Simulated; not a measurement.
# C4H7NOS: the cost of one run

Computed with an electronic-structure code (the levels named in each step, unless a step's input says otherwise).

## 1. The structure to begin with

Bond lengths: C1–C2 1.488 Å, C2–C3 1.362 Å, C3–S4 1.721 Å, S4–C5 1.729 Å, C2–N6 1.363 Å, C5–N6 1.283 Å, C1–H8 1.089 Å, C1–H9 1.088 Å, C1–H10 1.086 Å, C3–H11 1.071 Å, C5–H12 1.072 Å, O7–H13 0.958 Å, O7–H14 0.971 Å. Angles (14 of 18 angles, heavy atoms first): C1–C2–C3 126.5°, C1–C2–N6 119.7°, C3–C2–N6 113.8°, C2–C3–S4 111.0°, C3–S4–C5 88.0°, S4–C5–N6 115.1°, C2–N6–C5 112.2°, C2–C1–H8 109.9°, C2–C1–H9 109.8°, C2–C1–H10 110.5°, C2–C3–H11 128.5°, S4–C3–H11 120.5°, S4–C5–H12 121.0°, N6–C5–H12 123.9°.

As a file:

```xyz
14

C     1.7224   -1.3308   -0.5310
C     0.6753   -0.4980    0.1196
C     0.3112   -0.5325    1.4312
S    -0.9352    0.6096    1.7550
C    -0.8769    1.0555    0.0851
N    -0.0172    0.4148   -0.6192
O     0.1821   -0.3776   -3.3859
H     2.5829   -0.7124   -0.7835
H     1.3366   -1.7527   -1.4564
H     2.0417   -2.1289    0.1330
H     0.6960   -1.1534    2.2144
H    -1.5243    1.8147   -0.3069
H     0.0207    0.3677   -3.9662
H     0.1164   -0.0381   -2.4789
```

## 2. A rough first relaxation, PBE-D4/def2-SVP

This run stands in another session on the same molecule. It ended at:

```xyz
14

C     1.6660   -1.2694   -0.6601
C     0.6443   -0.4578    0.0775
C     0.3633   -0.5040    1.4324
S    -0.8816    0.6270    1.8360
C    -0.9585    1.0942    0.1619
N    -0.1233    0.4564   -0.6219
O     0.0169   -0.4906   -3.3276
H     2.6029   -0.6870   -0.7948
H     1.2724   -1.5001   -1.6716
H     1.9211   -2.2001   -0.1199
H     0.8200   -1.1402    2.1994
H    -1.6714    1.8584   -0.1799
H     0.8174   -0.0326   -3.6454
H    -0.1577   -0.0162   -2.4759
```

## 3. Relaxation, HF/STO-3G

The input, input.yaml:

```yaml
crystal:
  periodic: [false, false, false]
  atoms:
    - { symbol: C, position_ang: [1.66603212, -1.26940882, -0.6601033] }
    - { symbol: C, position_ang: [0.64426563, -0.45783951, 0.0775371] }
    - { symbol: C, position_ang: [0.36326046, -0.50404709, 1.43243125] }
    - { symbol: S, position_ang: [-0.88162192, 0.62699294, 1.83603564] }
    - { symbol: C, position_ang: [-0.95853491, 1.09418751, 0.16188227] }
    - { symbol: "N", position_ang: [-0.1233381, 0.45637477, -0.62186841] }
    - { symbol: O, position_ang: [0.01690552, -0.49057031, -3.32758218] }
    - { symbol: H, position_ang: [2.60287351, -0.68695697, -0.79482686] }
    - { symbol: H, position_ang: [1.27242119, -1.50014462, -1.67155793] }
    - { symbol: H, position_ang: [1.92108131, -2.2000514, -0.11992751] }
    - { symbol: H, position_ang: [0.82004143, -1.14022618, 2.19937553] }
    - { symbol: H, position_ang: [-1.67139747, 1.85842816, -0.17990403] }
    - { symbol: H, position_ang: [0.81735907, -0.03261274, -3.64544321] }
    - { symbol: H, position_ang: [-0.15769785, -0.01618572, -2.47588836] }
basis:
  gaussian: { orbitals: STO-3G }
hamiltonian:
  xc: hf
relax:
  f_tol: 0.004
  max_steps: 150
```

On the command line:

```sh
> dft run input.yaml --threads 4 --pin off --max-ram 10240MiB --backend cpu --events-out ev --progress --plain --runs-dir out
```

Q: Estimate wall time and peak memory on 4 threads of Arm Neoverse V1, shared host.

About 15 s, with a peak of 0.14 GiB.
